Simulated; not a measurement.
# Ca4Bi2O: a trial structure relaxed

Aim: relax Ca4Bi2O from this start, K2PdBr4 type (P4/mmm, No. 123), and see where it ends.

Method: DFT PBE, scalar-relativistic, plane waves, PAW.

## 1. The structure to begin with

Symmetry: P4/mmm, No. 123, tetragonal system. The conventional cell has a = 7.010 Å, b = 7.010 Å, c = 4.077 Å, α = 90.00°, β = 90.00°, γ = 90.00°. Ca (site symmetry m2m) is surrounded by 1 O at 2.31 Å. Bi (site symmetry mmm) has 8 Ca at 3.21 Å in its first shell of neighbours. O (site symmetry 4/mmm) is surrounded by 4 Ca at 2.31 Å.

As a file:

```
Ca Bi O
1.0
     7.00978    0.00000    0.00000
     0.00000    7.00978    0.00000
     0.00000    0.00000    4.07681
Ca Bi O
4 2 1
Cartesian
  1.6349 1.6349 0.0000
  5.3749 1.6349 0.0000
  5.3749 5.3749 0.0000
  1.6349 5.3749 0.0000
  3.5049 0.0000 2.0384
  0.0000 3.5049 2.0384
  0.0000 0.0000 0.0000
```

## 2. A first look at the start

input.yaml reads:

```yaml
crystal:
  lattice:
    - [7.0097751387, 0.0, 0.0]
    - [0.0, 7.0097751387, 0.0]
    - [0.0, 0.0, 4.0768148296]
  atoms:
    - { symbol: Ca, position: [0.23323, 0.23323, 0.0] }
    - { symbol: Ca, position: [0.76677, 0.23323, 0.0] }
    - { symbol: Ca, position: [0.76677, 0.76677, 0.0] }
    - { symbol: Ca, position: [0.23323, 0.76677, 0.0] }
    - { symbol: Bi, position: [0.5, 0.0, 0.5] }
    - { symbol: Bi, position: [0.0, 0.5, 0.5] }
    - { symbol: O, position: [0.0, 0.0, 0.0] }
basis:
  ecutwfc: 420
kpoints:
  mp_grid: { grid: [4, 4, 4] }
hamiltonian:
  xc: pbe
scf:
  occupations: { method: gaussian, width: 0.1 }
  lower_state_search: "off"
output:
  forces: true
  stress: true
  eigenvalues: true
```

The run is started by

```
dft run input.yaml --threads 1 --pin off --max-ram 2560MiB --backend cpu --events-out ev --progress --plain --runs-dir out
```

What it wrote (excerpt; [...] marks lines left out):

```text
[...]
SCF converged after 8 iterations
Free energy (F): -32634.224485 eV
[...]
E sigma→0 (E₀):  -32634.220849 eV
Entropy (-TS):   -0.007271 eV (-1.039 meV/atom)
Fermi energy:    8.044038 eV
[...]
--- Forces (eV/Å), atoms counted from 1 ---
  atom   1  Ca    -0.66874178    -0.66874178     0.00000000
  atom   2  Ca     0.66874178    -0.66874178     0.00000000
  atom   3  Ca     0.66874178     0.66874178     0.00000000
  atom   4  Ca    -0.66874178     0.66874178     0.00000000
  atom   5  Bi    -0.00000000    -0.00000000     0.00000000
  atom   6  Bi     0.00000000     0.00000000     0.00000000
  atom   7  O      0.00000000     0.00000000     0.00000000
[...]
--- Stress (GPa, compression-positive) ---
        2.232217       0.000000       0.000000
        0.000000       2.232217       0.000000
        0.000000       0.000000       3.812971
  P = ⅓ Tr σ = 2.7591 GPa (27.591 kbar)
--- Band table (eV; the first three rows and the last of 18) ---
[...]
```

Wall time 9.8 s (1 thread of Oxide Virtual Turin-like (Zen 5), shared host); peak memory 0.52 GiB.

The probe gives pressure 2.8 GPa, largest force 0.95 eV/Å, gap on this mesh none (metal). With stress or forces this large, a rough relaxation on a coarse mesh goes ahead of the careful one.

(Continued in part 2 of 4.)
